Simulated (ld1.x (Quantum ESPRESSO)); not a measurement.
**Pseudopotential generation for Ge: PAW, LDA (PZ)**

Task: generate the file, and judge it by its errors in other configurations, its logarithmic derivatives, its ghosts and its cutoff.

Method: ld1.x (Quantum ESPRESSO) 7.5, LDA (PZ), non-relativistic.

### Step 1. Settings

The settings as typed:

```json
{
 "element": "germanium (Ge, Z = 32)",
 "type": "PAW",
 "frozen core": "[Ne]",
 "valence charge": "22",
 "reference configuration": "3s2 3p6 3d10 4s2 4p1.75 (charge +0.25)",
 "partial waves": "3s (bound): rcut 0.90, rcutus 1.25 bohr; 4s (bound): rcut 0.90, rcutus 1.25 bohr; 3p (bound): rcut 1.10, rcutus 1.30 bohr; 4p (bound): rcut 1.10, rcutus 1.30 bohr; 3d (bound): rcut 1.00, rcutus 1.05 bohr; 3d channel at -1.6 Ry: rcut 1.00, rcutus 1.05 bohr",
 "local potential": "all-electron potential smoothed inside 0.90 bohr (lloc = -1)",
 "core correction": "Bessel-smoothed model core inside 1.10 bohr",
 "augmentation charge": "BESSEL, radius 0.65 bohr"
}
```

### Step 2. The generation run

Contents of Ge.in:

```
 &input
   title='Ge', zed=32., rel=0, dft='PZ', iswitch=3,
   config='[Ar] 3d10 4s2 4p1.75',
   nld=3, rlderiv=1.40, eminld=-14.0, emaxld=5.0, deld=0.04
 /
 &inputp
   pseudotype=3, lpaw=.true., tm=.true., lloc=-1, rcloc=0.90,
   nlcc=.true., new_core_ps=.true., rcore=1.10,
   which_augfun='BESSEL', rmatch_augfun=0.65,
   file_pseudopw='Ge.UPF', file_wfcaegen='ae.wfc', file_wfcncgen='nc.wfc', file_beta='beta', file_chi='chi', file_wfcusgen='us.wfc'
 /
6
3S  1  0   2.00   0.00  0.90  1.25  0.0
4S  2  0   2.00   0.00  0.90  1.25  0.0
3P  2  1   6.00   0.00  1.10  1.30  0.0
4P  3  1   1.75   0.00  1.10  1.30  0.0
3D  3  2  10.00   0.00  1.00  1.05  0.0
3D  3  2   0.00  -1.60  1.00  1.05  0.0
 &test
   configts(1)='3s2 3p6 3d10 4s2 4p1.75'
 /
```

The run is started by

```bash
$ ld1.x < Ge.in > Ge.out
```

What the program wrote to Ge.out (without the banner and most projector matrices):

```text
     Program LD1 v.7.5
     --------------------------- All-electron run ----------------------------

     Ge

     atomic number is 32.00
     dft =PZ   lsd =0 sic =0 latt =0  beta=0.20 tr2=1.0E-14
     Exchange-correlation= PZ
                           (   1   1   0   0   0   0   0)
     mesh =1207 r(mesh) = 100.41023 a.u. xmin = -7.00 dx = 0.01250
     1 Ry =  13.60569312 eV

     n l     nl                  e(Ry)          e(Ha)          e(eV)
     1 0     1S 1( 2.00)      -792.7390      -396.3695    -10785.7641
     2 0     2S 1( 2.00)       -98.2616       -49.1308     -1336.9175
     2 1     2P 1( 6.00)       -87.5916       -43.7958     -1191.7441
     3 0     3S 1( 2.00)       -12.0730        -6.0365      -164.2620
     3 1     3P 1( 6.00)        -8.5397        -4.2699      -116.1889
     3 2     3D 1(10.00)        -2.3845        -1.1922       -32.4424
     4 0     4S 1( 2.00)        -0.9917        -0.4958       -13.4923
     4 1     4P 1( 1.75)        -0.4257        -0.2128        -5.7917

     final scf error:  2.6E-15 reached in  36 iterations

     Etot =   -4147.491749 Ry,   -2073.745875 Ha,  -56429.499971 eV

     Ekin =    4143.497201 Ry,    2071.748600 Ha,   56375.151370 eV
     Encl =   -9926.737561 Ry,   -4963.368781 Ha, -135060.144972 eV
     Eh   =    1787.103911 Ry,     893.551955 Ha,   24314.787390 eV
     Exc  =    -151.355300 Ry,     -75.677650 Ha,   -2059.293759 eV

     normalization and overlap integrals

     s(1S/1S) =  1.000000  <r> =   0.0479  <r2> =    0.0031  r(max) =   0.0316
     s(2S/2S) =  1.000000  <r> =   0.2142  <r2> =    0.0540  r(max) =   0.1798
     s(2P/2P) =  1.000000  <r> =   0.1854  <r2> =    0.0421  r(max) =   0.1418
     s(3S/3S) =  1.000000  <r> =   0.6364  <r2> =    0.4673  r(max) =   0.5539
     s(3P/3P) =  1.000000  <r> =   0.6525  <r2> =    0.5016  r(max) =   0.5470
     s(3D/3D) =  1.000000  <r> =   0.7330  <r2> =    0.6892  r(max) =   0.5012
     s(4S/4S) =  1.000000  <r> =   2.1214  <r2> =    5.1957  r(max) =   1.7494
     s(4P/4P) =  1.000000  <r> =   2.7785  <r2> =    9.1233  r(max) =   2.1636

     ------------------------ End of All-electron run ------------------------

     --------------------- Generating PAW atomic setup --------------------

      Generating local potential from pseudized AE potential:
      Matching radius rcloc =   0.9000

      Local pseudo, rcloc= 0.891 Estimated cut-off energy=    30.89 Ry

      Computing core charge for nlcc:

       r > 1.10 : true rho core
      Core charge pseudized with two Bessel functions
      Integrated core pseudo-charge :   0.00
      Wfc-us  3S rcutus= 1.264  Estimated cut-off energy=    35.41 Ry
      Wfc-us  4S rcutus= 1.264  Estimated cut-off energy=    73.32 Ry
      Wfc-us  3P rcutus= 1.296  Estimated cut-off energy=    51.77 Ry
      Wfc-us  4P rcutus= 1.296  Estimated cut-off energy=    98.47 Ry
      Wfc-us  3D rcutus= 1.061  Estimated cut-off energy=   103.82 Ry
      Wfc-us  3D rcutus= 1.061  Estimated cut-off energy=   110.93 Ry

     Required augmentation: BESSEL   radius:    0.650000
     Suggested rho cutoff for augmentation: 233.80 Ry

     Estimated PAW energy = -682.188872 Ryd

     The PAW screened D coefficients
     3.36669     9.30543     0.00000     0.00000     0.00000     0.00000
     9.30543     7.19903     0.00000     0.00000     0.00000     0.00000
     0.00000     0.00000    -5.48873     1.63298     0.00000     0.00000
     0.00000     0.00000     1.63298     0.47344     0.00000     0.00000
     0.00000     0.00000     0.00000     0.00000    -3.48958    -1.90645
     0.00000     0.00000     0.00000     0.00000    -1.90645    -1.03581

     The PAW descreened D coefficients (US)
    12.93768    -3.80151     0.00000     0.00000     0.00000     0.00000
    -3.80151    -6.31629     0.00000     0.00000     0.00000     0.00000
     0.00000     0.00000    21.42374    -5.67881     0.00000     0.00000
     0.00000     0.00000    -5.67881   -10.16000     0.00000     0.00000
     0.00000     0.00000     0.00000     0.00000    15.84978     9.31196
     0.00000     0.00000     0.00000     0.00000     9.31196     5.47085

     ------------------- End of pseudopotential generation -------------------

     [... the all-electron block is printed once more ...]


     Computing logarithmic derivative in   1.40570
     Computing logarithmic derivative in   1.40570
     Computing the partial wave expansion
     R is outside the sphere for l=    0 j= 0.00
     R is outside the sphere for l=    0 j= 0.00
     R is outside the sphere for l=    1 j= 0.00
     R is outside the sphere for l=    1 j= 0.00
     R is outside the sphere for l=    2 j= 0.00
     R is outside the sphere for l=    2 j= 0.00

     ---------------------- Testing the pseudopotential ----------------------

     Ge

     atomic number is 32.00   valence charge is 22.00
     dft = SLA  PZ   NOGX NOGC   lsd =0 sic =0 latt =0  beta=0.20 tr2=1.0E-14
     mesh =1207 r(mesh) = 100.41023 xmin = -7.00 dx = 0.01250

     n l     nl             e AE (Ry)        e PS (Ry)    De AE-PS (Ry)
     1 0     3S   1( 2.00)      -12.07304      -12.07304        0.00000
     2 1     3P   1( 6.00)       -8.53973       -8.53973        0.00000
     3 2     3D   1(10.00)       -2.38447       -2.38447        0.00000
     2 0     4S   1( 2.00)       -0.99167       -0.99167       -0.00000
     3 1     4P   1( 1.75)       -0.42568       -0.42568       -0.00000

     eps = 2.2E-16  iter =  3

     Etot =   -4147.491749 Ry,   -2073.745875 Ha,  -56429.499971 eV
     Etotps =  -682.188874 Ry,    -341.094437 Ha,   -9281.652468 eV

     Ekin =     642.443473 Ry,     321.221737 Ha,    8740.888745 eV
     Encl =   -1672.676472 Ry,    -836.338236 Ha,  -22757.922768 eV
     Ehrt =     499.399424 Ry,     249.699712 Ha,    6794.675314 eV
     Ecxc =    -151.355300 Ry,     -75.677650 Ha,   -2059.293759 eV
     (Ecc =      -0.000091 Ry,      -0.000045 Ha,      -0.001232 eV)

     ---------------------- End of pseudopotential test ----------------------
```

Run time: 2.2 s. Hardware: 1 thread, shared host. (Generation and the later configuration tests together.)

All-electron and pseudo partial waves u(r) = r·R(r), from the program's wave files:

```csv
r (bohr),4p AE,4p PS,3s AE,3s PS
0.065,-0.1190,0.0333,-0.0386,0.2224
0.130,-0.1493,0.1276,-0.7260,0.4359
0.195,-0.0606,0.2674,-0.5772,0.6322
0.260,0.0628,0.4296,-0.0172,0.8041
0.325,0.1675,0.5880,0.5694,0.9456
0.390,0.2336,0.7174,1.0131,1.0527
0.455,0.2597,0.7978,1.2788,1.1232
0.520,0.2524,0.8177,1.3915,1.1570
0.585,0.2204,0.7749,1.3926,1.1558
0.650,0.1715,0.6769,1.3220,1.1231
0.715,0.1124,0.5381,1.2106,1.0639
0.780,0.0478,0.3770,1.0805,0.9842
0.845,-0.0188,0.2122,0.9463,0.8903
0.910,-0.0848,0.0596,0.8168,0.7888
0.975,-0.1486,-0.0708,0.6971,0.6858
1.040,-0.2091,-0.1748,0.5897,0.5864
1.105,-0.2656,-0.2546,0.4951,0.4948
1.170,-0.3177,-0.3157,0.4133,0.4134
1.235,-0.3652,-0.3651,0.3432,0.3433
1.300,-0.4082,-0.4082,0.2839,0.2839
1.365,-0.4467,-0.4467,0.2340,0.2340
1.430,-0.4808,-0.4808,0.1923,0.1923
1.495,-0.5109,-0.5109,0.1576,0.1576
1.560,-0.5370,-0.5370,0.1289,0.1289
1.625,-0.5596,-0.5596,0.1052,0.1052
1.690,-0.5787,-0.5787,0.0857,0.0857
```

(Part 1 of 2 ends here.)
